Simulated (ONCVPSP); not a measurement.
# An ONCV potential for Ga, from input to tests

Aim: build the potential from the settings below, then test how well it stands in for the atom: other configurations, scattering, ghost states and the plane-wave cutoff that it needs.

The numbers are computed with ONCVPSP 4.0.1.1 (patched build) (PBEsol, scalar-relativistic, spin-unpolarised reference atom).

### Step 1. Starting point

The settings as typed:

```json
{
 "element": "gallium (Ga, Z = 31)",
 "type": "optimised norm-conserving Vanderbilt (ONCV)",
 "frozen core": "[Ne]",
 "valence charge": "21",
 "reference configuration": "3s2 3p6 3d10 4s2 4p1",
 "partial waves": "3s+4s: rc 1.15 bohr, ncon 4, nbas 9, qcut 13.8 1/bohr, 2 projectors; 3p+4p: rc 1.10 bohr, ncon 4, nbas 9, qcut 11.8 1/bohr, 2 projectors; 3d: rc 1.20 bohr, ncon 4, nbas 9, qcut 14 1/bohr, 2 projectors, debl 0.8 Ha; f scattering state at 0.07 Ha: rc 1.10 bohr, ncon 3, nbas 6, qcut 9 1/bohr, local",
 "local potential": "the f channel",
 "core correction": "not asked for"
}
```

The outer shells as boxes (Hund's rule for the drawing; the calculation is spin-unpolarised):

```
[Ne] core
3s [↑↓]
3p [↑↓][↑↓][↑↓]
3d [↑↓][↑↓][↑↓][↑↓][↑↓]
4s [↑↓]
4p [↑ ][  ][  ]
```

The nodes and maxima of the atom's own shells, from an earlier all-electron run, set the scale for the radii.

All-electron outer shells of the reference configuration (PBEsol, scalar-relativistic, ld1.x):

```json
{"shell": "2s", "level (eV)": "-1261.21", "outermost node (bohr)": "0.07", "outermost maximum (bohr)": "0.18"}
{"shell": "2p", "level (eV)": "-1098.23", "outermost node (bohr)": "–", "outermost maximum (bohr)": "0.15"}
{"shell": "3s", "level (eV)": "-147.78", "outermost node (bohr)": "0.27", "outermost maximum (bohr)": "0.56"}
{"shell": "3p", "level (eV)": "-98.68", "outermost node (bohr)": "0.24", "outermost maximum (bohr)": "0.56"}
{"shell": "3d", "level (eV)": "-19.16", "outermost node (bohr)": "–", "outermost maximum (bohr)": "0.53"}
{"shell": "4s", "level (eV)": "-8.96", "outermost node (bohr)": "0.81", "outermost maximum (bohr)": "1.90"}
{"shell": "4p", "level (eV)": "-2.57", "outermost node (bohr)": "0.87", "outermost maximum (bohr)": "2.53"}
```

### Step 2. The generation run

Ga.dat reads:

```
# ATOM AND REFERENCE CONFIGURATION
# atsym  z   nc   nv     iexc    psfile
  Ga 31.00    3    5  -116133      upf
#
#   n    l    f
    1    0    2.00
    2    0    2.00
    2    1    6.00
    3    0    2.00
    3    1    6.00
    3    2   10.00
    4    0    2.00
    4    1    1.00
#
# PSEUDOPOTENTIAL AND OPTIMIZATION
# lmax
    3
#
#   l,   rc,      ep,       ncon, nbas, qcut
    0    1.15    0.00    4    9   13.80
    1    1.10    0.00    4    9   11.80
    2    1.20    0.00    4    9   14.00
    3    1.10    0.07    3    6    9.00
#
# LOCAL POTENTIAL
# lloc, lpopt,  rc(5),   dvloc0
    3    5    1.10    0.00
#
# VANDERBILT-KLEINMAN-BYLANDER PROJECTORs
# l, nproj, debl
    0    2    2.00
    1    2    1.20
    2    2    0.80
    3    0    1.10
#
# MODEL CORE CHARGE
# icmod, fcfact, rcfact
    0    0.00    0.00
#
# LOG DERIVATIVE ANALYSIS
# epsh1, epsh2, depsh
   -7.00    5.00    0.04
#
# OUTPUT GRID
# rlmax, drl
    6.00    0.01
#
# TEST CONFIGURATIONS
# ncnf
    4
# nvcnf
#   n    l    f
    5
    3    0    2.00
    3    1    6.00
    3    2   10.00
    4    0    2.00
    4    1    0.00
#
    5
    3    0    2.00
    3    1    6.00
    3    2   10.00
    4    0    1.00
    4    1    0.00
#
    5
    3    0    2.00
    3    1    6.00
    3    2   10.00
    4    0    0.00
    4    1    0.00
#
    5
    3    0    2.00
    3    1    6.00
    3    2   10.00
    4    0    2.00
    4    1    0.50
#
```

Run with:

```console
$ oncvpsp.x < Ga.dat > Ga.out
```

Output in Ga.out (without the consistency checks and plot data):

```text
ONCVPSP  (Optimized Norm-Conservinng Vanderbilt PSeudopotential)
scalar-relativistic version 4.0.1.1, modified

#   n    l    f        energy (Ha)
    1    0    2.00    -3.7561965E+02
    2    0    2.00    -4.6348649E+01
    2    1    6.00    -4.0359209E+01
    3    0    2.00    -5.4307204E+00
    3    1    6.00    -3.6264969E+00
    3    2   10.00    -7.0419174E-01
    4    0    2.00    -3.2937413E-01
    4    1    1.00    -9.4479440E-02

Reference configufation results
  iterations    32
  all-electron total energy (Ha)   -1.94245904D+03

Begin loop to  construct optimized pseudo wave functions
and semi-local pseudopoentials for all angular momenta

Calculating optimized projector #   1

 for l=   0

    Fraction of norm inside rc  0.962505
    Optimizing pswf for qcut=  13.80 a_B^-1,  ecut=  95.18 Ha
    Residual kinetic energy error=  7.11D-09 Ha

    Energy error per electron        Cutoff
         Ha          eV             Ha
         0.01000     0.27211       39.12
         0.00100     0.02721       53.16
         0.00010     0.00272       64.28
         0.00001     0.00027       73.45

Calculating optimized projector #   2

 for l=   0

    Fraction of norm inside rc  0.054512
    Optimizing pswf for qcut=  13.80 a_B^-1,  ecut=  95.18 Ha
    Residual kinetic energy error=  6.09D-09 Ha

    Energy error per electron        Cutoff
         Ha          eV             Ha
         0.01000     0.27211       24.24
         0.00100     0.02721       46.12
         0.00010     0.00272       60.20
         0.00001     0.00027       71.39

Calculating optimized projector #   1

 for l=   1

    Fraction of norm inside rc  0.922063
    Optimizing pswf for qcut=  11.81 a_B^-1,  ecut=  69.79 Ha
    Residual kinetic energy error=  3.42D-06 Ha

    Energy error per electron        Cutoff
         Ha          eV             Ha
         0.01000     0.27211       41.86
         0.00100     0.02721       51.77
         0.00010     0.00272       59.86
         0.00001     0.00027       66.27

Calculating optimized projector #   2

 for l=   1

    Fraction of norm inside rc  0.017767
    Optimizing pswf for qcut=  11.81 a_B^-1,  ecut=  69.79 Ha
    Residual kinetic energy error=  2.46D-07 Ha

    Energy error per electron        Cutoff
         Ha          eV             Ha
         0.01000     0.27211       26.46
         0.00100     0.02721       39.23
         0.00010     0.00272       50.08
         0.00001     0.00027       58.93

   Wellstate for l =  2  n =  4
     eigenvalue =   0.0958
     asymptotic potential =   0.5958
     half-point radius = 14.6755

Calculating optimized projector #   1

 for l=   2

    Fraction of norm inside rc  0.840467
    Optimizing pswf for qcut=  14.00 a_B^-1,  ecut=  97.93 Ha
    Residual kinetic energy error=  9.16D-07 Ha

    Energy error per electron        Cutoff
         Ha          eV             Ha
         0.01000     0.27211       64.35
         0.00100     0.02721       75.31
         0.00010     0.00272       84.18
         0.00001     0.00027       90.88

Calculating optimized projector #   2

 for l=   2

    Fraction of norm inside rc  0.004861
    Optimizing pswf for qcut=  14.00 a_B^-1,  ecut=  97.93 Ha
    Residual kinetic energy error=  1.67D-08 Ha

    Energy error per electron        Cutoff
         Ha          eV             Ha
         0.01000     0.27211       32.30
         0.00100     0.02721       51.14
         0.00010     0.00272       65.84
         0.00001     0.00027       77.21

   Wellstate for l =  3  n =  4
     eigenvalue =   0.0700
     asymptotic potential =   0.5700
     half-point radius = 35.9206

Calculating optimized projector #   1

 for l=   3

    Fraction of norm inside rc  0.000000
    Optimizing pswf for qcut=   9.00 a_B^-1,  ecut=  40.53 Ha
    Residual kinetic energy error=  3.88D-10 Ha

    Energy error per electron        Cutoff
         Ha          eV             Ha
         0.01000     0.27211        0.07
         0.00100     0.02721        0.23
         0.00010     0.00272        0.44
         0.00001     0.00027        1.15

Construct Vanderbilt / Kleinmman-Bylander projectors

B matrix Hermiticity error, ll=   0
   1   2    7.5827E-04

  Orthonormal projector coefficients  1.5493E+01  1.4713E+00

B matrix Hermiticity error, ll=   1
   1   2    3.2041E-04

  Orthonormal projector coefficients -2.5202E+00  2.3077E+00

B matrix Hermiticity error, ll=   2
   1   2    2.6752E-05

  Orthonormal projector coefficients -1.2940E+01 -4.2985E+00

Pseudoatom total energy -253.591319

Diagnostic tests using Vanderbilt-Kleinman-Bylander pseudopotentials
  1 or more projectors used as specified by nproj input data

   l    rcore       rmatch      e in        delta e   norm test  slope test

   0   1.1567361   1.1918571  -5.4307204   0.0000124   1.0002914   1.0002650
   0   1.1567361   1.1918571  -0.3293741   0.0000097   1.0000529   1.0000405

   1   1.1026824   1.1361622  -3.6264969   0.0000195   1.0002463   1.0002595
   1   1.1026824   1.1361622  -0.0944794   0.0000087   1.0001124   1.0000843

   2   1.2062023   1.2428252  -0.7041917  -0.0000096   1.0001830   1.0002007
   2   1.2062023   1.2428252   0.0958083  -0.0000048   1.0002997   1.0002997

   3   1.1026824   1.1361622   0.0700000  -0.0000888   0.9999971   0.9999971

 Testing for bound ghosts
   n   l    E NL Schr. Eq   E Basis Diag.   E Cutoff

   1   0       -5.430708       -5.430706    262.19
   2   0       -0.329364       -0.188108    262.19

   2   1       -3.626477       -3.626489    326.08
   3   1       -0.094471        0.258999    326.08

   3   2       -0.704201       -0.702767    304.95

 Testing for highly-localized positive-energy ghosts
       l    <radius>/rc     E Basis Diag.   E Cutoff

Test configuration 0

   n   l     f        eae           eps        diff
   1   0  2.0000 -375.61965393
   2   0  2.0000  -46.34864928
   2   1  6.0000  -40.35920948
   3   0  2.0000   -5.43072042   -5.43070800    1.24D-05
   3   1  6.0000   -3.62649692   -3.62647746    1.95D-05
   3   2 10.0000   -0.70419174   -0.70420131   -9.57D-06
   4   0  2.0000   -0.32937413   -0.32936442    9.71D-06
   4   1  1.0000   -0.09447944   -0.09447076    8.68D-06

    Total energies and differences
      AE_ref= -1.94245904D+03  AE_tst= -1.94245904D+03  dif=  0.00D+00
      PS_ref= -2.53591319D+02  PS_tst= -2.53591319D+02  dif= -1.28D-11
      PSP excitation error=  1.28D-11

Test configuration 1

   n   l     f        eae           eps        diff
   1   0  2.0000 -375.92733777
   2   0  2.0000  -46.65355864
   2   1  6.0000  -40.66447422
   3   0  2.0000   -5.73608184   -5.73608951   -7.67D-06
   3   1  6.0000   -3.93199529   -3.93194075    5.45D-05
   3   2 10.0000   -1.00907077   -1.00917076   -1.00D-04
   4   0  2.0000   -0.60131681   -0.60128835    2.85D-05

    Total energies and differences
      AE_ref= -1.94245904D+03  AE_tst= -1.94225032D+03  dif=  2.09D-01
      PS_ref= -2.53591319D+02  PS_tst= -2.53382581D+02  dif=  2.09D-01
      PSP excitation error= -1.10D-05

Test configuration 2

   n   l     f        eae           eps        diff
   1   0  2.0000 -376.37605627
   2   0  2.0000  -47.09223196
   2   1  6.0000  -41.10399110
   3   0  2.0000   -6.17882276   -6.17906238   -2.40D-04
   3   1  6.0000   -4.37474556   -4.37486311   -1.18D-04
   3   2 10.0000   -1.44746884   -1.44813120   -6.62D-04
   4   0  1.0000   -0.95668758   -0.95656864    1.19D-04

    Total energies and differences
      AE_ref= -1.94245904D+03  AE_tst= -1.94147356D+03  dif=  9.85D-01
      PS_ref= -2.53591319D+02  PS_tst= -2.52605812D+02  dif=  9.86D-01
      PSP excitation error= -2.59D-05

Test configuration 3

psatom: WARNING lschvkbb convergence error n,l,iter=   3   1   4
ea(ii),et,emin,emax -1.028542E-01 -1.131396E-01 -1.131396E-01 -1.131396E-01
run_config: WARNING for fully non-local PS atom, stg. 1
 WARNING no output for configuration 4

Test configuration 4

   n   l     f        eae           eps        diff
   1   0  2.0000 -375.76202856
   2   0  2.0000  -46.49009673
   2   1  6.0000  -40.50078163
   3   0  2.0000   -5.57232879   -5.57231817    1.06D-05
   3   1  6.0000   -3.76816382   -3.76812707    3.68D-05
   3   2 10.0000   -0.84569045   -0.84572889   -3.84D-05
   4   0  2.0000   -0.45774685   -0.45773038    1.65D-05
   4   1  0.5000   -0.20636738   -0.20635258    1.48D-05

    Total energies and differences
      AE_ref= -1.94245904D+03  AE_tst= -1.94238455D+03  dif=  7.45D-02
      PS_ref= -2.53591319D+02  PS_tst= -2.53516825D+02  dif=  7.45D-02
      PSP excitation error= -3.87D-06
```

It took 7.1 s on 1 thread of Neoverse-N1, shared host.

All-electron and pseudo partial waves u(r) = r·R(r), from the program's wave files:

| r (bohr) | 3d AE | 3d PS |
| --- | --- | --- |
| 0.060 | 0.0447 | 0.0058 |
| 0.120 | 0.2091 | 0.0445 |
| 0.180 | 0.4325 | 0.1383 |
| 0.240 | 0.6511 | 0.2922 |
| 0.300 | 0.8306 | 0.4934 |
| 0.360 | 0.9612 | 0.7143 |
| 0.420 | 1.0438 | 0.9220 |
| 0.480 | 1.0857 | 1.0869 |
| 0.540 | 1.0958 | 1.1908 |
| 0.600 | 1.0827 | 1.2294 |
| 0.660 | 1.0532 | 1.2105 |
| 0.720 | 1.0131 | 1.1510 |
| 0.780 | 0.9666 | 1.0697 |
| 0.840 | 0.9165 | 0.9829 |
| 0.900 | 0.8650 | 0.9013 |
| 0.960 | 0.8134 | 0.8296 |
| 1.020 | 0.7629 | 0.7683 |
| 1.080 | 0.7140 | 0.7150 |
| 1.140 | 0.6671 | 0.6671 |
| 1.200 | 0.6226 | 0.6225 |
| 1.260 | 0.5804 | 0.5803 |
| 1.320 | 0.5407 | 0.5406 |
| 1.380 | 0.5035 | 0.5034 |
| 1.440 | 0.4686 | 0.4685 |
| 1.500 | 0.4360 | 0.4359 |
| 1.560 | 0.4056 | 0.4055 |

### Step 3. The configuration tests of the same run

1 test gave no usable energy difference (3s2 3p6 3d10 4s0 4p0).

The tests as a table, with energies relative to 3s2 3p6 3d10 4s2 4p1.

```tsv
valence configuration	charge	ΔE all-electron (eV)	error AE − PS (meV)
3s2 3p6 3d10 4s2 4p0	+1	5.680	-0.3
3s2 3p6 3d10 4s1 4p0	+2	26.816	-0.7
3s2 3p6 3d10 4s2 4p0.5	+0.5	2.027	-0.1
```

### Step 4. Logarithmic derivatives

Taken from the files of the generation run. The phase is arctan(r·R′/R) of the radial function R, unwrapped, with energies in Ha. A pole is an energy at which the radial function vanishes at the test radius. The pseudo phase is shifted by a multiple of π to meet the all-electron one at the reference energy. Levels narrower than the energy grid can be missing from the poles. The last column is the largest difference on the grid between −0.5 and +0.5 Ha.

```tsv
channel	radius (bohr)	reference (Ha)	poles AE	poles PS	window around the reference with phases within 0.05 rad (Ha)	largest difference near zero (rad)
s	1.17	-0.33	-4.83	-4.83	the whole range	0.000
p	1.12	-0.09	-2.65	-2.65	the whole range	0.000
d	1.22	-0.70	0.10	0.10	the whole range	0.000
f	1.12	0.07	none	none	the whole range	0.000
```

Phases (rad) along the scan:

```csv
E (Ha),s AE,s PS,p AE,p PS
-6.96,0.859,0.860,1.091,1.092
-6.32,0.147,0.148,0.991,0.992
-5.68,-1.126,-1.126,0.802,0.803
-5.04,-1.511,-1.511,0.350,0.351
-4.40,-1.657,-1.657,-0.589,-0.589
-3.76,-1.743,-1.742,-1.214,-1.214
-3.12,-1.809,-1.809,-1.468,-1.468
-2.48,-1.873,-1.872,-1.601,-1.601
-1.84,-1.941,-1.941,-1.689,-1.689
-1.20,-2.023,-2.023,-1.761,-1.761
-0.56,-2.133,-2.133,-1.829,-1.829
0.08,-2.290,-2.290,-1.900,-1.900
0.72,-2.531,-2.530,-1.985,-1.985
1.36,-2.897,-2.896,-2.096,-2.095
2.00,-3.359,-3.357,-2.252,-2.251
2.64,-3.766,-3.764,-2.489,-2.486
3.28,-4.043,-4.040,-2.849,-2.843
3.92,-4.219,-4.217,-3.310,-3.300
4.56,-4.336,-4.334,-3.725,-3.714
```

### Step 5. Plane-wave cutoff and ghosts

From the same output: the cutoffs (Ha) at which the residual kinetic energy of the hardest occupied pseudo-wave falls to 1 and 0.1 mHa per electron are 75 Ha and 84 Ha.

The program's own ghost test: no bound ghost flagged; no localised positive-energy state flagged.

Cutoff (Ha) at which the first wave of each channel reaches a given error (Ha per electron):

| error | s | p | d | f |
| --- | --- | --- | --- | --- |
| 1.0e-02 | 39.1 | 41.9 | 64.3 | 0.1 |
| 3.2e-03 | 46.7 | 47.1 | 70.3 | 0.2 |
| 1.0e-03 | 53.2 | 51.8 | 75.3 | 0.2 |
| 3.2e-04 | 59.0 | 56.3 | 79.9 | 0.3 |
| 1.0e-04 | 64.3 | 59.9 | 84.2 | 0.4 |
| 3.2e-05 | 68.9 | 63.1 | 87.7 | 0.7 |
| 1.0e-05 | 73.4 | 66.3 | 90.9 | 1.2 |

### Step 6. Summary of results

| quantity | value |
| --- | --- |
| cutoffs for 1 and 0.1 mHa per electron, occupied waves | 75 Ha and 84 Ha |
| bound ghosts | none found |
| GHOST(+) flags | none at low energy |
| largest test error (AE − PS) | -0.7 meV, for 3s2 3p6 3d10 4s1 4p0 (1 test unsolved) |
| largest phase difference near zero energy, channels read | 0.000 rad |

In words: The worst unpolarised test, 3s2 3p6 3d10 4s1 4p0, is off by 0.7 meV on 26.8 eV; by total energies transferability rates as very good where solved. Of the tests 1 gave no usable energy difference, which is a warning in itself. The potential is very hard: the looser tolerance needs 75 Ha. At the looser tolerance the 3d wave is the slowest; 3s needs 53 Ha. The program's ghost test flags no bound state. Near zero energy the phases of the channels with partial waves agree within 0.001 rad. All of this concerns the isolated atom, not yet a solid.
